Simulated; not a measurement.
# Ti2Cr3Si: from a guess to a relaxed structure, part 2 of 3

Where does this trial cell of Ti2Cr3Si go when cell and atoms are let free?

DFT PBE, scalar-relativistic, plane waves, PAW. Earlier steps stand in the parts before.

### Step 3. Coarse relaxation

input.yaml reads:

```yaml
crystal:
  lattice:
    - [4.16285713, 0.0, 0.0]
    - [-2.08142856, 3.60514002, 0.0]
    - [0.0, 0.0, 6.02887168]
  atoms:
    - { symbol: Ti, position: [0.0, 0.0, 0.18263598] }
    - { symbol: Ti, position: [0.0, 0.0, 0.81736402] }
    - { symbol: Cr, position: [0.5, 0.0, 0.5], spin: 3.0 }
    - { symbol: Cr, position: [0.0, 0.5, 0.5], spin: 3.0 }
    - { symbol: Cr, position: [0.5, 0.5, 0.5], spin: 3.0 }
    - { symbol: Si, position: [0.0, 0.0, 0.5] }
basis:
  ecutwfc: 420
kpoints:
  mp_grid: { grid: [6, 6, 4] }
hamiltonian:
  xc: pbe
scf:
  occupations: { method: gaussian, width: 0.1 }
  lower_state_search: "off"
output:
  forces: true
  stress: true
  eigenvalues: true
  populations: true
magnetization:
  spin_polarized: true
relax:
  adjacent_minimum: "off"
  f_tol: 0.04
  max_steps: 70
  cell: { stress_tol: 0.4 }
```

On the command line:

```
dft run input.yaml --threads 1 --pin off --max-ram 2560MiB --backend cpu --events-out ev --progress --plain --runs-dir out
```

What it wrote:

```text
Warning: RAYON_NUM_THREADS=1 ignored (pool sized by the plan → 1); use --threads N
Engine: dft, aarch64-unknown-linux-gnu
Pseudopotentials: kind: paw
Pseudopotential: Ti, paw, valence charge 12, recommended cutoff 420 eV (normal), Ti.paw
Pseudopotential: Cr, paw, valence charge 14, recommended cutoff 420 eV (normal), Cr.paw
Pseudopotential: Si, paw, valence charge 4, recommended cutoff 420 eV (normal), Si.paw
Functional definition: PBE
  parameter kappa = 0.804
  parameter beta = 0.06672455060314922
  exchange = pbe_x(kappa = kappa, mu = beta*pi^2/3)
  correlation = pbe_c(beta = beta)
Crystal: 6 atoms, lattice volume = 90.479 Å³
Basis set: ecut = 420 eV, 1731 PW (Γ), exchange–correlation on 60×60×90 points (8 copies of the dense FFT grid, shifted against one another)
Bands: 48, of which v1, the nominal top of the filled ones, is band 35 counted from 1 (34 counted from 0)
Symmetry: 24 space group operations
Space group: P6/mmm (ITA 191), of the structure as read, at distance tolerance 4.5e-5 Å
Magnetic group: BNS 191.233 (UNI 1463), of the structure as read, at distance tolerance 4.5e-5 Å
k-points: 21 of 144
Non-local potential: Ti, projectors of the file, l = 0: 3, l = 1: 2, l = 2: 3, l = 3: 1
Non-local potential: Cr, projectors of the file, l = 0: 3, l = 1: 2, l = 2: 3, l = 3: 1
Non-local potential: Si, projectors of the file, l = 0: 2, l = 1: 2, l = 2: 2
PAW form: soft (Blöchl's): semilocal exchange-correlation on the pseudo side does not see the compensation charge
PAW one-centre angular grid: Ti, 590 points (default); XC on 64 Gauss nodes
PAW one-centre angular grid: Cr, 590 points (default); XC on 64 Gauss nodes
PAW one-centre angular grid: Si, 110 points (default); XC on 64 Gauss nodes
Initial density: superposition of atomic densities (chi_scale 0.1, normalization cell)
Starting moments: Σ|m| = 9 μB on 3 of 6 sites
Initial wavefunctions: pseudopotential atomic-orbital guess
Functional: x = pbe(κ = 0.804, μ = 0.2195149727645171), c = pbe(β = 0.06672455060314922)
SCF iter   1: F=—  HF=-15758.399591 eV  |F-HF|=—  |Δ(HF+E_count)|=         —  Δρ=1.48e-1 (↑1.48e-1 ↓7.30e-2)  dr2=2.80e1  dr2_m=6.94e0  M=3.619 μB ∫|m|=3.696 μB  β_m=0.30  ethr=3.10e-3  ⟨swp⟩=5.8  Hψ=8223  notcnv=0
preconditioner: auto → Kerker (q_TF=auto, 2.614 Å⁻¹)  [metal: Δε(μ)=0.032 eV  Ē_g=5.918 eV  σ=0.100 eV  W_gap=0.18  n_scr=22 (ndim 8)  ℏωp=21.4 eV  f_vac=0.000  D(μ)=8.33/eV (n_scr^D=108)]
spin=Collinear: Kerker preconditioning applied to the charge; magnetization (m = ρ↑ − ρ↓) channel mixes plain (no charge-response kernel on spin).
SCF iter   2: F=—  HF=-15754.805977 eV  |F-HF|=—  |Δ(HF+E_count)|=    3.59e0  Δρ=1.00e-1 (↑7.98e-2 ↓1.00e-1)  dr2=2.42e1  dr2_m=5.42e0  M=3.788 μB ∫|m|=3.966 μB  β_m=0.30  ethr=3.10e-3  ⟨swp⟩=2.9  Hψ=4108  notcnv=0  defer=194
SCF iter   3: F=—  HF=-15753.349375 eV  |F-HF|=—  |Δ(HF+E_count)|=    1.46e0  Δρ=9.08e-2 (↑9.08e-2 ↓8.03e-2)  dr2=9.71e0  dr2_m=5.35e0  M=3.861 μB ∫|m|=4.058 μB  β_m=0.30  ethr=3.10e-3  ⟨swp⟩=2.3  Hψ=2998  notcnv=0  defer=192
Mixer restart at iter 3: flushing history
spin-set hold released at iteration 3 (the charge has settled, or the pull on large starting moments outlasts its swing): the magnetisation degrees of freedom join the quasi-Newton model from the next iteration; the mixer history was flushed
SCF iter   4: F=—  HF=-15753.233790 eV  |F-HF|=—  |Δ(HF+E_count)|=   1.16e-1  Δρ=7.11e-2 (↑6.83e-2 ↓7.11e-2)  dr2=7.33e0  dr2_m=3.62e0  M=3.233 μB ∫|m|=3.467 μB  β_m=0.58  ethr=3.10e-3  ⟨swp⟩=2.0  Hψ=2695  notcnv=0  defer=191
SCF iter   5: F=—  HF=-15754.654440 eV  |F-HF|=—  |Δ(HF+E_count)|=    1.42e0  Δρ=8.22e-2 (↑8.22e-2 ↓4.17e-2)  dr2=2.33e1  dr2_m=5.35e-1  M=1.300 μB ∫|m|=1.429 μB  β_m=0.46  ethr=3.10e-3  ⟨swp⟩=3.1  Hψ=3642  notcnv=0  defer=185
SCF iter   6: F=—  HF=-15753.351935 eV  |F-HF|=—  |Δ(HF+E_count)|=    1.30e0  Δρ=1.46e-2 (↑1.26e-2 ↓1.46e-2)  dr2=2.15e-1  dr2_m=1.09e-1  M=0.527 μB ∫|m|=0.676 μB  β_m=0.63  ethr=3.10e-3  ⟨swp⟩=2.9  Hψ=3585  notcnv=0  defer=185
SCF iter   7: F=—  HF=-15753.400859 eV  |F-HF|=—  |Δ(HF+E_count)|=   4.89e-2  Δρ=4.65e-3 (↑4.65e-3 ↓4.62e-3)  dr2=4.49e-2  dr2_m=1.02e-2  M=0.159 μB ∫|m|=0.224 μB  β_m=0.74  ethr=3.07e-4  ⟨swp⟩=2.2  Hψ=2979  notcnv=0  defer=186
SCF iter   8: F=—  HF=-15753.413728 eV  |F-HF|=—  |Δ(HF+E_count)|=   1.29e-2  Δρ=1.96e-3 (↑1.96e-3 ↓1.40e-3)  dr2=9.56e-3  dr2_m=9.19e-4  M=0.098 μB ∫|m|=0.109 μB  β_m=0.87  ethr=6.42e-5  ⟨swp⟩=2.0  Hψ=2957  notcnv=0  defer=189
SCF iter   9: F=—  HF=-15753.414980 eV  |F-HF|=—  |Δ(HF+E_count)|=   1.25e-3  Δρ=5.99e-4 (↑5.45e-4 ↓5.99e-4)  dr2=6.69e-4  dr2_m=1.12e-4  M=0.033 μB ∫|m|=0.037 μB  β_m=0.89  ethr=1.37e-5  ⟨swp⟩=2.1  Hψ=2320  notcnv=0  defer=189
SCF iter  10: F=—  HF=-15753.415079 eV  |F-HF|=—  |Δ(HF+E_count)|=   9.92e-5  Δρ=3.14e-4 (↑3.14e-4 ↓2.14e-4)  dr2=1.35e-4  dr2_m=4.15e-5  M=0.024 μB ∫|m|=0.026 μB  β_m=0.94  ethr=9.56e-7  ⟨swp⟩=3.0  Hψ=3690  notcnv=0  defer=189
SCF iter  11: F=—  HF=-15753.415172 eV  |F-HF|=—  |Δ(HF+E_count)|=   9.27e-5  Δρ=2.55e-4 (↑2.55e-4 ↓2.24e-4)  dr2=3.86e-4  dr2_m=8.37e-6  M=0.013 μB ∫|m|=0.014 μB  β_m=0.87  ethr=1.93e-7  ⟨swp⟩=3.0  Hψ=3593  notcnv=0  defer=189
SCF iter  12: F=—  HF=-15753.415147 eV  |F-HF|=—  |Δ(HF+E_count)|=   2.49e-5  Δρ=9.23e-5 (↑9.23e-5 ↓5.12e-5)  dr2=1.58e-5  dr2_m=2.73e-6  M=0.006 μB ∫|m|=0.007 μB  β_m=0.94  ethr=1.93e-7  ⟨swp⟩=2.0  Hψ=2368  notcnv=0  defer=189
SCF iter  13: F=—  HF=-15753.415111 eV  |F-HF|=—  |Δ(HF+E_count)|=   3.55e-5  Δρ=3.31e-5 (↑1.84e-5 ↓3.31e-5)  dr2=2.97e-6  dr2_m=2.42e-7  M=0.003 μB ∫|m|=0.003 μB  β_m=0.97  ethr=2.26e-8  ⟨swp⟩=2.0  Hψ=2745  notcnv=0  defer=189
SCF iter  14: F=—  HF=-15753.415111 eV  |F-HF|=—  |Δ(HF+E_count)|=   2.86e-7  Δρ=1.78e-5 (↑1.78e-5 ↓9.51e-6)  dr2=6.71e-7  dr2_m=7.20e-8  M=0.002 μB ∫|m|=0.002 μB  β_m=0.96  ethr=4.24e-9  ⟨swp⟩=2.1  Hψ=2438  notcnv=0  defer=189
iter 15 did not close the SCF: its close was put off for a magnetic moment that had not settled (scf_convergence_deferred on its scf_iter line)
SCF iter  15: F=-15753.415111 eV  HF=-15753.415111 eV  |F-HF|=7.29e-10  |Δ(HF+E_count)|=   6.33e-8  Δρ=6.96e-6 (↑5.07e-6 ↓6.96e-6)  dr2=3.37e-8  dr2_m=2.54e-8  M=0.001 μB ∫|m|=0.001 μB  β_m=0.98  ethr=1.43e-10  ⟨swp⟩=10.1  Hψ=9075  notcnv=0
iter 16 did not close the SCF: its close was put off for a magnetic moment that had not settled (scf_convergence_deferred on its scf_iter line)
SCF iter  16: F=-15753.415111 eV  HF=-15753.415112 eV  |F-HF|=4.98e-8  |Δ(HF+E_count)|=   4.60e-8  Δρ=4.20e-6 (↑3.77e-6 ↓4.20e-6)  dr2=6.23e-8  dr2_m=5.82e-9  M=0.000 μB ∫|m|=0.000 μB  β_m=0.93  ethr=4.82e-11  ⟨swp⟩=2.0  Hψ=6224  notcnv=0
iter 17 did not close the SCF: its close was put off for a magnetic moment that had not settled (scf_convergence_deferred on its scf_iter line)
SCF iter  17: F=-15753.415112 eV  HF=-15753.415112 eV  |F-HF|=2.59e-8  |Δ(HF+E_count)|=   1.11e-8  Δρ=2.10e-6 (↑1.93e-6 ↓2.10e-6)  dr2=2.70e-8  dr2_m=3.05e-10  M=0.000 μB ∫|m|=0.000 μB  β_m=0.93  ethr=4.82e-11  ⟨swp⟩=2.0  Hψ=5711  notcnv=0
SCF iter  18: F=-15753.415112 eV  HF=-15753.415112 eV  |F-HF|=2.62e-10  |Δ(HF+E_count)|=   1.18e-9  Δρ=2.57e-7 (↑2.57e-7 ↓2.05e-7)  dr2=2.79e-10  dr2_m=7.01e-12  M=0.000 μB ∫|m|=0.000 μB  ethr=3.86e-11  ⟨swp⟩=1.9  Hψ=4506  notcnv=0
WARN: the starting moments were not kept: the SCF closed with an absolute magnetisation of 9.2e-6 μB, where they sum to 9 μB in size (3 sites). That is at most 0.1 of that sum. Measured as dr2_m measures the in/out step, that magnetisation stands 1.1e-11 eV from none, at or under the dr2_threshold of 1.0e-7 eV: it is no larger than a step whose dr2_m would equal this threshold. The system may hold no moment; this SCF shows only that its start led to no more than that. To try another start: raise the starting moments (crystal.atoms[].spin, magnetization.per_species, magnetization.initial_magnetization, or on a non-collinear deck that types none of these the spinor_matrix: blocks that start its atoms; where the total moment is fixed, keep their sum and leave initial_magnetization as it is; typed ones take the place of any that the run laid by itself, positive ones on a crystal's lanthanoids without a Hubbard term where scf.initial_density.shell_occupations: [] is typed) or, if the notice of its spin-set hold's release reads "site moments contracting" or "site moments show no strong build", lengthen the hold (scf.mixing.spin_hold: { on: { confirm: 4 } }). Each may lead to a state that holds a moment. A second SCF, from the converged charge density, with the starting moments and any scf.initial_density.shell_occupations laid on it anew, would have followed, and was not run: the deck does not ask for one (magnetization.retry_lost_moments is false, the default). To let it run, set magnetization.retry_lost_moments: true and run the deck again, where that key's refused combinations let it; where memory then withholds it, that run's warning says so.
SCF 1 converged in 18 iterations: F = -15753.415112 eV  dr2 = 2.79e-10
relax step   1: F+E_penalty+E_count = -15753.41511153 eV  Δ(F+E_penalty+E_count) = +0.000e0 eV  max|allowed force component| = 8.372e0 eV/Å  Δτ_max = 0.0000 Å  P = +70.287 GPa  Ω = 90.479 Å³  (18 SCF iters, dr2 threshold 1.00e-7 eV, accepted)
[... from here on, the SCF cycles and remarks between the steps are left out ...]
relax step   2: F+E_penalty+E_count = -15758.32610553 eV  Δ(F+E_penalty+E_count) = -4.911e0 eV  max|allowed force component| = 3.289e0 eV/Å  Δτ_max = 0.0832 Å  P = +31.099 GPa  Ω = 103.595 Å³  energy of the carried Pulay correction = -6.409e-3 eV  (20 SCF iters, dr2 threshold 6.00e-7 eV, accepted)
relax step   3: F+E_penalty+E_count = -15760.21232217 eV  Δ(F+E_penalty+E_count) = -1.886e0 eV  max|allowed force component| = 1.325e0 eV/Å  Δτ_max = 0.0571 Å  P = +9.188 GPa  Ω = 117.041 Å³  energy of the carried Pulay correction = -1.215e-2 eV  (14 SCF iters, dr2 threshold 6.00e-7 eV, accepted)
relax step   4: F+E_penalty+E_count = -15760.50694509 eV  Δ(F+E_penalty+E_count) = -2.946e-1 eV  max|allowed force component| = 5.476e-1 eV/Å  Δτ_max = 0.0431 Å  P = +1.435 GPa  Ω = 123.676 Å³  energy of the carried Pulay correction = -1.472e-2 eV  (13 SCF iters, dr2 threshold 6.00e-7 eV, accepted)
relax step   5: F+E_penalty+E_count = -15760.54416248 eV  Δ(F+E_penalty+E_count) = -3.722e-2 eV  max|allowed force component| = 2.626e-1 eV/Å  Δτ_max = 0.0473 Å  P = +0.897 GPa  Ω = 124.254 Å³  energy of the carried Pulay correction = -1.493e-2 eV  (14 SCF iters, dr2 threshold 6.00e-7 eV, accepted)
relax step   6: F+E_penalty+E_count = -15760.55215710 eV  Δ(F+E_penalty+E_count) = -7.995e-3 eV  max|allowed force component| = 4.251e-1 eV/Å  Δτ_max = 0.0162 Å  P = -0.583 GPa  Ω = 125.644 Å³  energy of the carried Pulay correction = -1.545e-2 eV  (15 SCF iters, dr2 threshold 6.00e-7 eV, accepted)
relax step   7: F+E_penalty+E_count = -15760.55971846 eV  Δ(F+E_penalty+E_count) = -7.561e-3 eV  max|allowed force component| = 6.585e-2 eV/Å  Δτ_max = 0.0127 Å  P = -0.268 GPa  Ω = 125.519 Å³  energy of the carried Pulay correction = -1.540e-2 eV  (8 SCF iters, dr2 threshold 6.00e-7 eV, accepted)
relax step   8: F+E_penalty+E_count = -15760.56019089 eV  Δ(F+E_penalty+E_count) = -4.724e-4 eV  max|allowed force component| = 1.026e-2 eV/Å  Δτ_max = 0.0023 Å  P = -0.031 GPa  Ω = 125.336 Å³  energy of the carried Pulay correction = -1.533e-2 eV  (10 SCF iters, dr2 threshold 2.71e-7 eV, accepted)
relax step   9: F+E_penalty+E_count = -15760.72001689 eV  Δ(F+E_penalty+E_count) = -1.598e-1 eV  max|allowed force component| = 2.497e-2 eV/Å  Δτ_max = 0.0000 Å  P = +2.331 GPa  Ω = 125.336 Å³  stress off target by 2.61e0 GPa  SCF on the basis re-selected at this cell (its energy is not comparable with the rows above)  (9 SCF iters)
relax step  10: F+E_penalty+E_count = -15760.73697161 eV  Δ(F+E_penalty+E_count) = -1.695e-2 eV  max|allowed force component| = 2.684e-1 eV/Å  Δτ_max = 0.0182 Å  P = +0.059 GPa  Ω = 129.179 Å³  energy of the carried Pulay correction = -1.222e-3 eV  (16 SCF iters, dr2 threshold 6.00e-7 eV, accepted)
relax step  11: F+E_penalty+E_count = -15760.74314744 eV  Δ(F+E_penalty+E_count) = -6.176e-3 eV  max|allowed force component| = 5.055e-2 eV/Å  Δτ_max = 0.0101 Å  P = -0.045 GPa  Ω = 128.794 Å³  energy of the carried Pulay correction = -1.071e-3 eV  (8 SCF iters, dr2 threshold 6.00e-7 eV, accepted)
relax step  12: F+E_penalty+E_count = -15760.74331865 eV  Δ(F+E_penalty+E_count) = -1.712e-4 eV  max|allowed force component| = 2.542e-3 eV/Å  Δτ_max = 0.0015 Å  P = -0.009 GPa  Ω = 128.718 Å³  energy of the carried Pulay correction = -1.043e-3 eV  (7 SCF iters, dr2 threshold 1.60e-7 eV, accepted)
relax step  13: F+E_penalty+E_count = -15760.74417600 eV  Δ(F+E_penalty+E_count) = -8.573e-4 eV  max|allowed force component| = 1.830e-3 eV/Å  Δτ_max = 0.0000 Å  P = -0.023 GPa  Ω = 128.718 Å³  stress off target by 2.54e-2 GPa  SCF on the basis re-selected at this cell (its energy is not comparable with the rows above)  (6 SCF iters)
basis re-selected at this cell: Δ(F+E_penalty+E_count) = -8.573e-4 eV, ΔP = -0.014 GPa vs the last step (what re-selecting the basis moved, of the pressure what is left beyond the Pulay correction that the steps carried, after the strain that the cell walked since its last selection, with what the two solves' SCF thresholds leave and, on support functions, any second-order correction that the steps lacked; it is no measure of the basis error at this ecutwfc). This SCF's stress stands 2.54e-2 GPa from its target on what of the cell is left free (relax.cell.stress_tol is 4.00e-1 GPa) and its largest allowed force component is 1.83e-3 eV/Å (relax.f_tol is 4.00e-2 eV/Å): within both
SCF converged after 6 iterations
Magnetization: 0.0001 μB (35.0000 up, 35.0000 down)
Absolute magnetization: 0.0001 μB (∫|ρ↑−ρ↓|, with the PAW one-centre terms)
Spin contamination: 0.0000 ħ² per cell (⟨S²⟩ above its minimum at these occupations)
Per-site moments (μB) at R_I (Å): [(2.6355070739173963e-5, 0.807616636026289), (2.6355070739112248e-5, 0.807616636026289), (4.340847171755659e-6, 0.962688089545176), (4.34084717172079e-6, 0.9626880895451758), (4.3408471717819e-6, 0.962688089545176), (1.0599068143596514e-6, 0.9626880895451758)]
Free energy (F): -15760.744176 eV
Harris-Foulkes:  -15760.744176 eV  (|F-HF|=7.11e-10)
Internal energy: -15760.708217 eV  (E = F + TS)
E sigma→0 (E₀):  -15760.726197 eV
Entropy (-TS):   -0.035959 eV (-5.993 meV/atom)
Fermi energy:    8.562023 eV
--- Per-component energies (eV) ---
  E_band       = -1286.050931
  E_kinetic    = 1626.425492
  E_local      = -10461.644240  (includes V_loc(G=0)·N_el)
  E_nonlocal   = 295.443928
  E_hartree    = 4577.672727
  E_xc         = -665.954178
  E_vxc        = -820.746039  (∫ρ·V_xc dr)
  E_paw        = -6204.279703  (= ΣΔE_a)
  E_vpaw       = -1080.879400  (= ΣTr[D̂ρ^β])
  E_aug_tail   = 0.001291  (compensation charges beyond the density's cutoff)
  E_ewald      = -4928.373534
  E_smearing   = -0.035959  (= −TS)
  E_closure    = -0.000000  (closes the sum)
  Σ components = -15760.744176   (vs F -15760.744176, Δ=0.00e0)
--- Forces (eV/Å), atoms counted from 1 ---
  atom   1  Ti     0.00000000    -0.00000000     0.00182953
  atom   2  Ti    -0.00000000     0.00000000    -0.00182953
  atom   3  Cr     0.00000000     0.00000000     0.00000000
  atom   4  Cr    -0.00000000     0.00000000     0.00000000
  atom   5  Cr    -0.00000000     0.00000000     0.00000000
  atom   6  Si    -0.00000000     0.00000000     0.00000000
  max |Σ_I F_I| component: 5.78e-19 eV/Å
--- Stress (GPa, compression-positive) ---
       -0.025374       0.000000      -0.000000
        0.000000      -0.025374       0.000000
       -0.000000       0.000000      -0.016836
  P = ⅓ Tr σ = -0.0225 GPa (-0.225 kbar)
--- Band table (eV; the first three rows and the last of 42) ---
  k-point 0 ↑: bands = ["-62.9786", "-62.7339", "-62.7339", "-48.3643", "-47.4176", "-34.9661", "-34.5145", "-34.5145", "-34.3904", "-34.2119", "-34.2119", "-33.8245", "-33.6304", "-33.6304", "-25.5457", "-24.6421", "-24.6421", "-24.0761", "-24.0761", "-22.2431", "-0.9682", "4.3341", "5.6983", "5.7574", "5.7574", "5.8332", "6.1545", "6.7437", "6.7437", "6.7711", "6.7711", "8.0385", "8.5690", "8.5690", "8.9099", "8.9099", "9.5129", "9.5129", "9.5678", "9.9633", "10.0476", "10.0476", "10.0872", "10.3699", "10.3699", "10.3996", "10.3996", "12.1496"]
[... 3 lines left out ...]
--- Relaxed structure (11 steps of the walk, 11 accepted, 2 SCFs on fresh bases) ---
  F+E_penalty+E_count = -15760.74417600 eV   max|allowed force component| = 1.830e-3 eV/Å   (the final SCF, on the basis selected at the relaxed cell)
  cell:  # Å, volume = 128.7181 Å³
    - [4.667578615976612, -3.236752643596252e-9, -1.6906194026258574e-32]
    - [-2.3337893051851957, 4.042241657215133, 1.1804074389849943e-32]
    - [-2.034623453710737e-32, 1.00869044103456e-32, 6.82221999392368]
  atoms:
    - { symbol: Ti, position: [-3.374807191305411e-33, 5.088285080504893e-35, 0.14349130585957945] }
    - { symbol: Ti, position: [-3.5262471663387856e-33, -1.8746317273660904e-35, 0.8565086941404205] }
    - { symbol: Cr, position: [0.49999999999999994, -5.169878953225119e-26, 0.5] }
    - { symbol: Cr, position: [2.7755575615628914e-17, 0.49999999999999994, 0.5] }
    - { symbol: Cr, position: [0.5, 0.49999999999999994, 0.5] }
    - { symbol: Si, position: [6.327616170800279e-33, 3.8083890637856624e-35, 0.5] }
--- Löwdin populations: 6 sites ---
  site symbol       q [e]    m [muB]
     0     Ti     11.5454     0.0000
     1     Ti     11.5454     0.0000
     2     Cr     13.9581     0.0000
     3     Cr     13.9581     0.0000
     4     Cr     13.9581     0.0000
     5     Si      4.4707     0.0000
  spilling = 0.008062 (of n_electrons = 70.000000)
```

Wall time 5 min (1 thread of Arm Neoverse V1, shared host); peak memory 0.55 GiB.

Relaxation path:

| step | E - E(step 1) (eV/cell) | largest force component (eV/Å) | pressure (GPa) | volume (Å³) |
| --- | --- | --- | --- | --- |
| 1 | 0.0000 | 8.3718 | 70.29 | 90.48 |
| 2 | -4.9110 | 3.2887 | 31.10 | 103.60 |
| 3 | -6.7972 | 1.3254 | 9.19 | 117.04 |
| 4 | -7.0918 | 0.5476 | 1.44 | 123.68 |
| 5 | -7.1290 | 0.2626 | 0.90 | 124.25 |
| 6 | -7.1370 | 0.4251 | -0.58 | 125.64 |
| 7 | -7.1446 | 0.0658 | -0.27 | 125.52 |
| 8 | -7.1451 | 0.0103 | -0.03 | 125.34 |
| 9 | -7.3049 | 0.0250 | 2.33 | 125.34 |
| 10 | -7.3219 | 0.2684 | 0.06 | 129.18 |
| 11 | -7.3280 | 0.0505 | -0.05 | 128.79 |
| 12 | -7.3282 | 0.0025 | -0.01 | 128.72 |
| 13 | -7.3291 | 0.0018 | -0.02 | 128.72 |

Step 1 is the start. Steps 9, 13 each repeat the geometry before them on a plane-wave basis chosen anew, so the energy can jump there without any move.

|  | before | after | change |
| --- | --- | --- | --- |
| a (Å) | 4.163 | 4.668 | +12.1 % |
| b (Å) | 4.163 | 4.668 | +12.1 % |
| c (Å) | 6.029 | 6.822 | +13.2 % |
| volume (Å³/atom) | 15.08 | 21.45 | +42.3 % |
| shortest distance (Å) | 1.913 | 1.958 | +2.3 % |
| space group (0.01 Å) | P6/mmm | P6/mmm | same |

The run keeps the 24 symmetry operations of the start, so it could not have lowered the symmetry.

Per atom:

```
atom  Löwdin electrons
 Ti1             11.55
 Ti2             11.55
 Cr3             13.96
 Cr4             13.96
 Cr5             13.96
 Si6              4.47
```

The Löwdin counts miss 0.56 of the 70 electrons, which the atomic orbitals do not span, so they are no charges.

(Continued in part 3 of 3.)
